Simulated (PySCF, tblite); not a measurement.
# C₇H₈Br+, a complex of two parts: infrared bands, interaction energy and NMR shifts, part 3 of 3

tblite 0.8.0 and PySCF 2.14.0. Atoms count from 0, parts from 1. Earlier steps stand in the parts before.

## 7. Counterpoise and decomposition: BLYP-D3(BJ)/3-21G

Job settings and geometry (Å):

```
{"job": {"kind": "inter", "xc": "BLYP", "basis": "3-21G", "disp": "d3bj"}, "charge": 1, "multiplicity": 1, "parts": [{"atoms": "0-13", "charge": 1, "multiplicity": 1}, {"atoms": "14-15", "charge": 0, "multiplicity": 1}]}
C      0.786630     1.408189    -0.056129
C     -0.598816     1.511533    -0.166519
C     -1.544847     0.494415    -0.176896
C     -1.342439    -0.881090    -0.082441
C     -0.145095    -1.574446     0.037897
C      1.151578    -1.067247     0.108277
C      1.564182     0.263509     0.062606
H      1.330844     2.349433    -0.070761
H     -0.990017     2.521747    -0.258656
H     -2.580197     0.812295    -0.272723
H     -2.240968    -1.492545    -0.113186
H     -0.227936    -2.657020     0.091853
H      1.944055    -1.805583     0.184747
H      2.637091     0.425153     0.131748
Br     1.166232    -1.342367     3.061240
H      1.725908    -2.098630     4.119578
```

With the program's defaults for keys left out, this is: BLYP-D3(BJ)/3-21G interaction energy, counterpoise and uncorrected, gas phase.

What it wrote:

```text
part 1, own basis, geometry of the cluster
coarse grid: 11944 points
cycle   1  E = -269.0330073855  dE =  9.211e-01  |g| = 1.903e-01  |ddm| = 4.100e+00
cycle   2  E = -269.0356888799  dE = -2.681e-03  |g| = 1.539e-01  |ddm| = 3.412e-01
cycle   3  E = -269.0418757423  dE = -6.187e-03  |g| = 2.864e-02  |ddm| = 2.234e-01
cycle   4  E = -269.0421216573  dE = -2.459e-04  |g| = 8.222e-03  |ddm| = 6.251e-02
cycle   5  E = -269.0421333769  dE = -1.172e-05  |g| = 5.561e-03  |ddm| = 1.607e-02
cycle   6  E = -269.0421434699  dE = -1.009e-05  |g| = 1.271e-03  |ddm| = 7.593e-03
cycle   7  E = -269.0421439253  dE = -4.554e-07  |g| = 8.651e-05  |ddm| = 1.406e-03
final grid: 116064 points
cycle   8  E = -269.0620770219  dE = -1.557e-05  |g| = 5.398e-03  |ddm| = 2.424e-02
cycle   9  E = -269.0620748056  dE =  2.216e-06  |g| = 6.010e-03  |ddm| = 1.503e-02
cycle  10  E = -269.0620850177  dE = -1.021e-05  |g| = 6.104e-04  |ddm| = 8.690e-03
cycle  11  E = -269.0620851057  dE = -8.805e-08  |g| = 3.135e-04  |ddm| = 1.071e-03
cycle  12  E = -269.0620851381  dE = -3.236e-08  |g| = 6.770e-05  |ddm| = 4.480e-04
cycle  13  E = -269.0620851394  dE = -1.304e-09  |g| = 4.512e-06  |ddm| = 7.868e-05
cycle  14  E = -269.0620851394  dE = -2.046e-12  |g| = 2.762e-06  |ddm| = 8.592e-06
converged SCF energy = -269.0620851394

part 2, own basis, geometry of the cluster
coarse grid: 9808 points
cycle   1  E = -2562.3474278263  dE = -2.627e+00  |g| = 2.324e-01  |ddm| = 1.101e+00
cycle   2  E = -2562.3429451271  dE =  4.483e-03  |g| = 2.546e-01  |ddm| = 8.189e-01
cycle   3  E = -2562.3667433954  dE = -2.380e-02  |g| = 6.596e-03  |ddm| = 4.576e-01
cycle   4  E = -2562.3667669359  dE = -2.354e-05  |g| = 1.377e-03  |ddm| = 1.824e-02
cycle   5  E = -2562.3667678763  dE = -9.405e-07  |g| = 6.664e-05  |ddm| = 2.773e-03
final grid: 18448 points
cycle   6  E = -2562.3667698819  dE =  3.160e-10  |g| = 7.923e-05  |ddm| = 2.412e-04
cycle   7  E = -2562.3667698813  dE =  5.916e-10  |g| = 8.866e-05  |ddm| = 2.845e-04
cycle   8  E = -2562.3667698842  dE = -2.981e-09  |g| = 3.173e-07  |ddm| = 1.517e-04
cycle   9  E = -2562.3667698842  dE = -4.547e-13  |g| = 2.869e-08  |ddm| = 5.753e-07
converged SCF energy = -2562.3667698842

part 1, own basis, relaxed alone
coarse grid: 11944 points
cycle   1  E = -269.0330556121  dE =  9.214e-01  |g| = 1.903e-01  |ddm| = 4.101e+00
cycle   2  E = -269.0357394506  dE = -2.684e-03  |g| = 1.538e-01  |ddm| = 3.411e-01
cycle   3  E = -269.0419324989  dE = -6.193e-03  |g| = 2.790e-02  |ddm| = 2.232e-01
cycle   4  E = -269.0421868460  dE = -2.543e-04  |g| = 1.649e-03  |ddm| = 6.112e-02
cycle   5  E = -269.0421865859  dE =  2.601e-07  |g| = 1.924e-03  |ddm| = 5.458e-03
final grid: 116064 points
cycle   6  E = -269.0621120341  dE = -6.148e-06  |g| = 7.716e-03  |ddm| = 2.569e-02
cycle   7  E = -269.0620363417  dE =  7.569e-05  |g| = 1.678e-02  |ddm| = 2.956e-02
cycle   8  E = -269.0621265296  dE = -9.019e-05  |g| = 3.509e-03  |ddm| = 2.298e-02
cycle   9  E = -269.0621304890  dE = -3.959e-06  |g| = 2.730e-04  |ddm| = 4.560e-03
cycle  10  E = -269.0621305052  dE = -1.622e-08  |g| = 1.317e-04  |ddm| = 4.473e-04
cycle  11  E = -269.0621305100  dE = -4.760e-09  |g| = 5.815e-06  |ddm| = 1.731e-04
cycle  12  E = -269.0621305100  dE = -4.547e-13  |g| = 5.451e-06  |ddm| = 1.138e-05
converged SCF energy = -269.0621305100

part 2, own basis, relaxed alone
coarse grid: 9808 points
cycle   1  E = -2562.3474083552  dE = -2.626e+00  |g| = 2.322e-01  |ddm| = 1.102e+00
cycle   2  E = -2562.3430227337  dE =  4.386e-03  |g| = 2.540e-01  |ddm| = 8.182e-01
cycle   3  E = -2562.3666777323  dE = -2.365e-02  |g| = 6.555e-03  |ddm| = 4.567e-01
cycle   4  E = -2562.3667009665  dE = -2.323e-05  |g| = 1.371e-03  |ddm| = 1.815e-02
cycle   5  E = -2562.3667018978  dE = -9.313e-07  |g| = 6.654e-05  |ddm| = 2.762e-03
final grid: 18448 points
cycle   6  E = -2562.3667144261  dE =  2.888e-10  |g| = 7.832e-05  |ddm| = 2.497e-04
cycle   7  E = -2562.3667144255  dE =  5.452e-10  |g| = 8.685e-05  |ddm| = 2.779e-04
cycle   8  E = -2562.3667144283  dE = -2.813e-09  |g| = 5.538e-07  |ddm| = 1.481e-04
cycle   9  E = -2562.3667144283  dE =  2.728e-12  |g| = 9.943e-08  |ddm| = 1.473e-06
converged SCF energy = -2562.3667144283

cluster
final grid: 134512 points
cycle   1  E = -2831.4287295548  dE = -7.371e-03  |g| = 5.563e-02  |ddm| = 5.731e-01
cycle   2  E = -2831.4271823037  dE =  1.547e-03  |g| = 9.570e-02  |ddm| = 3.186e-01
cycle   3  E = -2831.4304022199  dE = -3.220e-03  |g| = 3.388e-02  |ddm| = 1.643e-01
cycle   4  E = -2831.4308128855  dE = -4.107e-04  |g| = 7.108e-03  |ddm| = 5.240e-02
cycle   5  E = -2831.4308340038  dE = -2.112e-05  |g| = 1.983e-03  |ddm| = 1.333e-02
cycle   6  E = -2831.4308350820  dE = -1.078e-06  |g| = 9.074e-04  |ddm| = 3.343e-03
cycle   7  E = -2831.4308353171  dE = -2.351e-07  |g| = 6.561e-05  |ddm| = 1.251e-03
cycle   8  E = -2831.4308353166  dE =  4.457e-10  |g| = 7.844e-05  |ddm| = 1.656e-04
cycle   9  E = -2831.4308353185  dE = -1.921e-09  |g| = 1.337e-05  |ddm| = 1.012e-04
cycle  10  E = -2831.4308353186  dE = -4.820e-11  |g| = 4.612e-06  |ddm| = 2.000e-05
converged SCF energy = -2831.4308353186

part 1 in the basis of the cluster
final grid: 134512 points
cycle   1  E = -269.0633330436  dE = -1.249e-03  |g| = 1.779e-03  |ddm| = 8.511e-02
cycle   2  E = -269.0633339217  dE = -8.781e-07  |g| = 1.247e-03  |ddm| = 5.262e-03
cycle   3  E = -269.0633343637  dE = -4.420e-07  |g| = 5.549e-04  |ddm| = 2.324e-03
cycle   4  E = -269.0633344294  dE = -6.571e-08  |g| = 2.862e-04  |ddm| = 9.090e-04
cycle   5  E = -269.0633344542  dE = -2.476e-08  |g| = 9.429e-05  |ddm| = 4.360e-04
cycle   6  E = -269.0633344567  dE = -2.495e-09  |g| = 3.632e-05  |ddm| = 1.343e-04
cycle   7  E = -269.0633344570  dE = -3.804e-10  |g| = 2.413e-06  |ddm| = 4.358e-05
converged SCF energy = -269.0633344570

part 2 in the basis of the cluster
final grid: 134512 points
cycle   1  E = -2562.3691202680  dE = -2.352e-03  |g| = 4.621e-03  |ddm| = 1.386e-01
cycle   2  E = -2562.3691247171  dE = -4.449e-06  |g| = 3.186e-03  |ddm| = 1.333e-02
cycle   3  E = -2562.3691276059  dE = -2.889e-06  |g| = 5.295e-04  |ddm| = 5.474e-03
cycle   4  E = -2562.3691277216  dE = -1.157e-07  |g| = 1.206e-04  |ddm| = 1.238e-03
cycle   5  E = -2562.3691277290  dE = -7.417e-09  |g| = 1.076e-06  |ddm| = 2.497e-04
cycle   6  E = -2562.3691277290  dE = -3.183e-12  |g| = 2.677e-08  |ddm| = 3.233e-06
converged SCF energy = -2562.3691277290

Interaction energy (kcal/mol)
  counterpoise       -3.582
  uncorrected        -5.847
  dispersion part    -4.603
  deformation        -0.006
  binding            -3.587

Decomposition of the uncorrected value (kcal/mol)
  electrostatic      -5.220
  Pauli               9.922
  orbital            -5.947
  dispersion         -4.603

Charge of each part in the cluster: 0.945 0.055
```

Run time: 20 s. Hardware: 1 thread of Arm Neoverse V2, shared host; peak memory 0.55 GiB.

Counterpoise interaction energy: -3.58 kcal/mol.

## 8. NMR shieldings: WP04/6-31G*

The job, as its differences from that of step 7:

```diff
@@ -1,2 +1,2 @@
-{"job": {"kind": "inter", "xc": "BLYP", "basis": "3-21G", "disp": "d3bj"}, "charge": 1, "multiplicity": 1, "parts": [{"atoms": "0-13", "charge": 1, "multiplicity": 1}, {"atoms": "14-15", "charge": 0, "multiplicity": 1}]}
+{"job": {"kind": "nmr", "xc": "WP04", "basis": "6-31G*", "pop": false, "scf": {"level_shift": 0.9, "max_cycle": 58}}, "charge": 1, "multiplicity": 1, "parts": [{"atoms": "0-13", "charge": 1, "multiplicity": 1}, {"atoms": "14-15", "charge": 0, "multiplicity": 1}]}
 C      0.786630     1.408189    -0.056129
```

Method: GIAO WP04/6-31G* NMR shielding, non-relativistic, gas phase.

What it wrote:

```text
final grid: 134512 points
cycle   1  E = -2864.4609466120  dE =  2.600e-01  |g| = 6.955e-01  |ddm| = 3.922e+00
cycle   2  E = -2864.6015744051  dE = -1.406e-01  |g| = 2.374e-01  |ddm| = 5.676e-01
cycle   3  E = -2864.6187451605  dE = -1.717e-02  |g| = 1.191e-01  |ddm| = 3.158e-01
cycle   4  E = -2864.6229486490  dE = -4.203e-03  |g| = 5.770e-02  |ddm| = 1.741e-01
cycle   5  E = -2864.6244086445  dE = -1.460e-03  |g| = 3.112e-02  |ddm| = 9.509e-02
cycle   6  E = -2864.6248997092  dE = -4.911e-04  |g| = 1.868e-02  |ddm| = 5.685e-02
cycle   7  E = -2864.6250958148  dE = -1.961e-04  |g| = 1.231e-02  |ddm| = 3.419e-02
cycle   8  E = -2864.6251906008  dE = -9.479e-05  |g| = 8.841e-03  |ddm| = 2.104e-02
cycle   9  E = -2864.6252443991  dE = -5.380e-05  |g| = 6.828e-03  |ddm| = 1.365e-02
cycle  10  E = -2864.6252790574  dE = -3.466e-05  |g| = 5.562e-03  |ddm| = 9.631e-03
cycle  11  E = -2864.6253030718  dE = -2.401e-05  |g| = 4.659e-03  |ddm| = 7.186e-03
cycle  12  E = -2864.6253204134  dE = -1.734e-05  |g| = 4.003e-03  |ddm| = 5.795e-03
cycle  13  E = -2864.6253331474  dE = -1.273e-05  |g| = 3.461e-03  |ddm| = 4.816e-03
cycle  14  E = -2864.6253427707  dE = -9.623e-06  |g| = 2.979e-03  |ddm| = 4.030e-03
cycle  15  E = -2864.6253497223  dE = -6.952e-06  |g| = 2.673e-03  |ddm| = 3.500e-03
cycle  16  E = -2864.6253550207  dE = -5.298e-06  |g| = 2.359e-03  |ddm| = 2.957e-03
cycle  17  E = -2864.6253590034  dE = -3.983e-06  |g| = 2.087e-03  |ddm| = 2.536e-03
cycle  18  E = -2864.6253620332  dE = -3.030e-06  |g| = 1.826e-03  |ddm| = 2.188e-03
cycle  19  E = -2864.6253642922  dE = -2.259e-06  |g| = 1.618e-03  |ddm| = 1.888e-03
cycle  20  E = -2864.6253659763  dE = -1.684e-06  |g| = 1.446e-03  |ddm| = 1.627e-03
cycle  21  E = -2864.6253672654  dE = -1.289e-06  |g| = 1.276e-03  |ddm| = 1.405e-03
cycle  22  E = -2864.6253682376  dE = -9.722e-07  |g| = 1.128e-03  |ddm| = 1.214e-03
cycle  23  E = -2864.6253689799  dE = -7.423e-07  |g| = 9.872e-04  |ddm| = 1.054e-03
cycle  24  E = -2864.6253695451  dE = -5.652e-07  |g| = 8.677e-04  |ddm| = 9.192e-04
cycle  25  E = -2864.6253699724  dE = -4.273e-07  |g| = 7.591e-04  |ddm| = 7.966e-04
cycle  26  E = -2864.6253702962  dE = -3.239e-07  |g| = 6.597e-04  |ddm| = 6.932e-04
cycle  27  E = -2864.6253705404  dE = -2.442e-07  |g| = 5.804e-04  |ddm| = 6.004e-04
cycle  28  E = -2864.6253707246  dE = -1.841e-07  |g| = 5.091e-04  |ddm| = 5.205e-04
cycle  29  E = -2864.6253708643  dE = -1.397e-07  |g| = 4.448e-04  |ddm| = 4.530e-04
cycle  30  E = -2864.6253709708  dE = -1.065e-07  |g| = 3.882e-04  |ddm| = 3.936e-04
cycle  31  E = -2864.6253710511  dE = -8.031e-08  |g| = 3.393e-04  |ddm| = 3.418e-04
cycle  32  E = -2864.6253711120  dE = -6.093e-08  |g| = 2.960e-04  |ddm| = 2.965e-04
cycle  33  E = -2864.6253711580  dE = -4.601e-08  |g| = 2.585e-04  |ddm| = 2.578e-04
cycle  34  E = -2864.6253711928  dE = -3.474e-08  |g| = 2.263e-04  |ddm| = 2.239e-04
cycle  35  E = -2864.6253712191  dE = -2.638e-08  |g| = 1.971e-04  |ddm| = 1.947e-04
cycle  36  E = -2864.6253712391  dE = -1.996e-08  |g| = 1.726e-04  |ddm| = 1.692e-04
cycle  37  E = -2864.6253712543  dE = -1.521e-08  |g| = 1.500e-04  |ddm| = 1.473e-04
cycle  38  E = -2864.6253712657  dE = -1.145e-08  |g| = 1.312e-04  |ddm| = 1.280e-04
cycle  39  E = -2864.6253712744  dE = -8.676e-09  |g| = 1.148e-04  |ddm| = 1.112e-04
cycle  40  E = -2864.6253712810  dE = -6.578e-09  |g| = 1.003e-04  |ddm| = 9.672e-05
cycle  41  E = -2864.6253712860  dE = -4.959e-09  |g| = 8.785e-05  |ddm| = 8.408e-05
cycle  42  E = -2864.6253712898  dE = -3.808e-09  |g| = 7.636e-05  |ddm| = 7.327e-05
cycle  43  E = -2864.6253712926  dE = -2.874e-09  |g| = 6.651e-05  |ddm| = 6.376e-05
cycle  44  E = -2864.6253712948  dE = -2.166e-09  |g| = 5.816e-05  |ddm| = 5.540e-05
cycle  45  E = -2864.6253712964  dE = -1.638e-09  |g| = 5.080e-05  |ddm| = 4.821e-05
cycle  46  E = -2864.6253712977  dE = -1.256e-09  |g| = 4.447e-05  |ddm| = 4.192e-05
cycle  47  E = -2864.6253712986  dE = -9.436e-10  |g| = 3.884e-05  |ddm| = 3.648e-05
cycle  48  E = -2864.6253712994  dE = -7.235e-10  |g| = 3.376e-05  |ddm| = 3.181e-05
cycle  49  E = -2864.6253712999  dE = -5.484e-10  |g| = 2.937e-05  |ddm| = 2.767e-05
level shift removed, Fock matrix diagonalised once more
converged SCF energy = -2864.6253712999

GIAO shielding tensors (ppm)
atom      isotropic    diamagn.    paramagn.     s11        s22        s33       span
  0 C       42.491     258.044    -215.553    -58.625     17.062    169.036    227.662
  1 C       43.193     258.016    -214.823    -57.497     18.401    168.674    226.172
  2 C       42.906     258.018    -215.112    -57.855     17.890    168.681    226.536
  3 C       42.948     258.071    -215.123    -57.878     17.563    169.159    227.037
  4 C       42.339     258.025    -215.686    -57.199     14.088    170.127    227.326
  5 C       39.716     257.849    -218.134    -61.698      9.250    171.595    233.293
  6 C       43.676     258.065    -214.389    -55.560     16.625    169.963    225.524
  7 H       23.562      27.817      -4.255     19.583     23.073     28.029      8.446
  8 H       23.578      27.750      -4.172     19.540     23.263     27.931      8.391
  9 H       23.572      27.756      -4.184     19.542     23.240     27.935      8.393
 10 H       23.566      27.847      -4.281     19.604     23.030     28.064      8.459
 11 H       23.462      28.016      -4.555     20.197     22.192     27.996      7.799
 12 H       23.112      28.278      -5.167     20.284     22.798     26.252      5.968
 13 H       23.558      27.962      -4.404     20.027     22.522     28.126      8.100
 14 Br    2431.515    3126.028    -694.513   2003.369   2162.093   3129.084   1125.715
 15 H       31.576      28.432       3.144     22.136     22.858     49.735     27.599

== part 1 alone, relaxed ==
final grid: 116064 points
cycle   1  E = -277.2767529642  dE =  1.272e+00  |g| = 6.090e-01  |ddm| = 3.751e+00
cycle   2  E = -277.3890913431  dE = -1.123e-01  |g| = 1.909e-01  |ddm| = 5.035e-01
cycle   3  E = -277.4014348061  dE = -1.234e-02  |g| = 9.584e-02  |ddm| = 2.936e-01
cycle   4  E = -277.4048368339  dE = -3.402e-03  |g| = 4.736e-02  |ddm| = 1.496e-01
cycle   5  E = -277.4057520586  dE = -9.152e-04  |g| = 2.443e-02  |ddm| = 8.263e-02
cycle   6  E = -277.4060073530  dE = -2.553e-04  |g| = 1.350e-02  |ddm| = 4.675e-02
cycle   7  E = -277.4060863575  dE = -7.900e-05  |g| = 7.762e-03  |ddm| = 2.622e-02
cycle   8  E = -277.4061121460  dE = -2.579e-05  |g| = 4.571e-03  |ddm| = 1.489e-02
cycle   9  E = -277.4061208946  dE = -8.749e-06  |g| = 2.726e-03  |ddm| = 8.556e-03
cycle  10  E = -277.4061239355  dE = -3.041e-06  |g| = 1.637e-03  |ddm| = 4.952e-03
cycle  11  E = -277.4061250055  dE = -1.070e-06  |g| = 9.969e-04  |ddm| = 2.885e-03
cycle  12  E = -277.4061253917  dE = -3.863e-07  |g| = 6.075e-04  |ddm| = 1.696e-03
cycle  13  E = -277.4061255325  dE = -1.408e-07  |g| = 3.689e-04  |ddm| = 1.004e-03
cycle  14  E = -277.4061255835  dE = -5.098e-08  |g| = 2.251e-04  |ddm| = 5.973e-04
cycle  15  E = -277.4061256021  dE = -1.868e-08  |g| = 1.373e-04  |ddm| = 3.572e-04
cycle  16  E = -277.4061256090  dE = -6.863e-09  |g| = 8.351e-05  |ddm| = 2.147e-04
cycle  17  E = -277.4061256115  dE = -2.515e-09  |g| = 5.082e-05  |ddm| = 1.294e-04
cycle  18  E = -277.4061256124  dE = -9.233e-10  |g| = 3.097e-05  |ddm| = 7.817e-05
level shift removed, Fock matrix diagonalised once more
converged SCF energy = -277.4061256124

GIAO shielding tensors (ppm)
atom      isotropic    diamagn.    paramagn.     s11        s22        s33       span
  0 C       41.893     258.172    -216.280    -59.543     16.322    168.900    228.442
  1 C       41.903     258.164    -216.261    -59.491     16.275    168.923    228.414
  2 C       41.904     258.166    -216.262    -59.525     16.326    168.910    228.435
  3 C       41.885     258.164    -216.279    -59.551     16.309    168.897    228.448
  4 C       41.869     258.171    -216.302    -59.546     16.276    168.877    228.424
  5 C       41.882     258.172    -216.290    -59.555     16.317    168.883    228.437
  6 C       41.884     258.164    -216.281    -59.556     16.301    168.906    228.462
  7 H       23.435      27.793      -4.357     19.377     22.813     28.115      8.738
  8 H       23.437      27.791      -4.354     19.378     22.817     28.116      8.738
  9 H       23.437      27.794      -4.357     19.377     22.816     28.118      8.742
 10 H       23.437      27.795      -4.358     19.376     22.815     28.120      8.744
 11 H       23.435      27.790      -4.355     19.378     22.813     28.114      8.736
 12 H       23.435      27.792      -4.357     19.375     22.814     28.115      8.741
 13 H       23.437      27.795      -4.359     19.374     22.816     28.120      8.746

== part 2 alone, relaxed ==
final grid: 18448 points
cycle   1  E = -2587.1780546263  dE = -1.034e+00  |g| = 3.763e-01  |ddm| = 1.088e+00
cycle   2  E = -2587.2171286812  dE = -3.907e-02  |g| = 1.429e-01  |ddm| = 3.084e-01
cycle   3  E = -2587.2220318222  dE = -4.903e-03  |g| = 5.309e-02  |ddm| = 1.405e-01
cycle   4  E = -2587.2231693997  dE = -1.138e-03  |g| = 2.731e-02  |ddm| = 8.230e-02
cycle   5  E = -2587.2235583415  dE = -3.889e-04  |g| = 1.695e-02  |ddm| = 5.165e-02
cycle   6  E = -2587.2237102702  dE = -1.519e-04  |g| = 1.071e-02  |ddm| = 3.262e-02
cycle   7  E = -2587.2237684738  dE = -5.820e-05  |g| = 7.042e-03  |ddm| = 1.973e-02
cycle   8  E = -2587.2237922803  dE = -2.381e-05  |g| = 4.693e-03  |ddm| = 1.200e-02
cycle   9  E = -2587.2238020875  dE = -9.807e-06  |g| = 3.214e-03  |ddm| = 7.359e-03
cycle  10  E = -2587.2238063838  dE = -4.296e-06  |g| = 2.225e-03  |ddm| = 4.616e-03
cycle  11  E = -2587.2238083329  dE = -1.949e-06  |g| = 1.534e-03  |ddm| = 2.943e-03
cycle  12  E = -2587.2238092193  dE = -8.864e-07  |g| = 1.056e-03  |ddm| = 1.896e-03
cycle  13  E = -2587.2238096265  dE = -4.072e-07  |g| = 7.245e-04  |ddm| = 1.238e-03
cycle  14  E = -2587.2238098134  dE = -1.869e-07  |g| = 4.964e-04  |ddm| = 8.139e-04
cycle  15  E = -2587.2238098996  dE = -8.617e-08  |g| = 3.391e-04  |ddm| = 5.392e-04
cycle  16  E = -2587.2238099392  dE = -3.968e-08  |g| = 2.311e-04  |ddm| = 3.590e-04
cycle  17  E = -2587.2238099575  dE = -1.825e-08  |g| = 1.573e-04  |ddm| = 2.398e-04
cycle  18  E = -2587.2238099659  dE = -8.384e-09  |g| = 1.069e-04  |ddm| = 1.606e-04
cycle  19  E = -2587.2238099697  dE = -3.851e-09  |g| = 7.253e-05  |ddm| = 1.078e-04
cycle  20  E = -2587.2238099715  dE = -1.767e-09  |g| = 4.919e-05  |ddm| = 7.248e-05
cycle  21  E = -2587.2238099723  dE = -8.085e-10  |g| = 3.335e-05  |ddm| = 4.879e-05
cycle  22  E = -2587.2238099727  dE = -3.729e-10  |g| = 2.259e-05  |ddm| = 3.288e-05
level shift removed, Fock matrix diagonalised once more
converged SCF energy = -2587.2238099727

GIAO shielding tensors (ppm)
atom      isotropic    diamagn.    paramagn.     s11        s22        s33       span
  0 Br    2494.435    3124.630    -630.195   2176.770   2176.770   3129.766    952.996
  1 H       32.877      28.879       3.998     24.864     24.864     48.903     24.039
```

It took 55 s on 1 thread of Arm Neoverse V2, shared host; peak memory 0.79 GiB.

Despite a large level shift, the SCF converged in each of its 3 runs, the longest in 49 cycles.

In short: σ C5 39.7, C4 42.3, C0 42.5, C2 42.9, H12 23.11, H11 23.46 ppm.

## 9. Side by side

Energies in kcal/mol, with wall time:

| run | counterpoise | BSSE | electrostatic | Pauli | orbital | dispersion | time |
| --- | --- | --- | --- | --- | --- | --- | --- |
| PBE0-D3(BJ)/def2-SVPD | -1.70 | 0.82 | -5.40 | 10.16 | -5.13 | -2.16 | 54 s |
| r2SCAN-D4/def2-SVPD | -1.71 | 0.84 | -5.22 | 9.03 | -5.60 | -0.75 | 1.9 min |
| BLYP-D3(BJ)/3-21G | -3.58 | 2.27 | -5.22 | 9.92 | -5.95 | -4.60 | 20 s |

## 10. Side by side: NMR shifts

Isotropic shieldings (ppm) of some atoms, chosen among heavy atoms and hydrogens apart, with basis size and wall time:

| run | C5 | C4 | C0 | C6 | H7 | H15 | Br14 | functions | time |
| --- | --- | --- | --- | --- | --- | --- | --- | --- | --- |
| PBE0/pcSseg-1 | 20.8 | 24.0 | 24.4 | 25.6 | 22.14 | 29.58 | 2488 | 200 | 40 s |
| WP04/6-31G* | 39.7 | 42.3 | 42.5 | 43.7 | 23.56 | 31.58 | 2432 | 146 | 55 s |

## 11. Results

The summary covers parts 1 to 3.

| quantity | value |
| --- | --- |
| binding energy (GFN1-xTB) | -4.80 kcal/mol (rough: tight binding is poor for bare ions) |
| strongest single infrared mode (GFN1-xTB) | 608 cm⁻¹ |
| interaction energy, counterpoise (PBE0-D3(BJ)/def2-SVPD) | -1.70 kcal/mol |
| superposition error | 0.82 kcal/mol |
| binding energy (with deformation) | -1.66 kcal/mol |
| ΔG of binding, 298 K, 1 atm (xTB thermal terms) | +5.0 kcal/mol |
| shieldings of C, H (PBE0/pcSseg-1) | C5 20.8, C4 24.0, C0 24.4, C3 24.9, C2 25.0, C1 25.3, C6 25.6, H12 21.7 ppm and more |
| largest proton shift on binding | H15, +1.45 ppm |
| range of the interaction energy over the runs of this table | -3.58 to -1.70 kcal/mol |
| range of the shielding of Br14 | 2432 to 2488 ppm |

**Reading.** In the structure that the search hands on, at its xTB geometry, the leading contact, judged by the atoms' radii, is C5···Br14 (inside the van der Waals sum, 2.97 Å). No mode is imaginary at GFN1-xTB; the softest lies at 12 cm⁻¹. The attractive terms split as electrostatic 43 %, orbital 40 %, dispersion 17 %, against 10.16 kcal/mol of Pauli repulsion. The terms sum to the uncorrected energy, so the orbital term holds the superposition error. The superposition error is 48 % of the corrected value, so this basis is small for the task. With harmonic xTB thermal terms the free energy of binding in the gas phase is about +5.0 kcal/mol; soft modes make that rough. The geometry is that of tight binding, not a minimum at this level, so the binding values are rough. A part with a negative deformation was relaxed at another level. On binding (GIAO PBE0/pcSseg-1 NMR shielding, non-relativistic, gas phase), H15 moves most among the protons, 1.45 ppm downfield. The interaction energy runs from -3.58 (BLYP-D3(BJ)/3-21G) to -1.70 kcal/mol (PBE0-D3(BJ)/def2-SVPD). A small split-valence basis is among them. Spin-orbit coupling is left out, which matters for shieldings and couplings at and beside the heavy atoms.
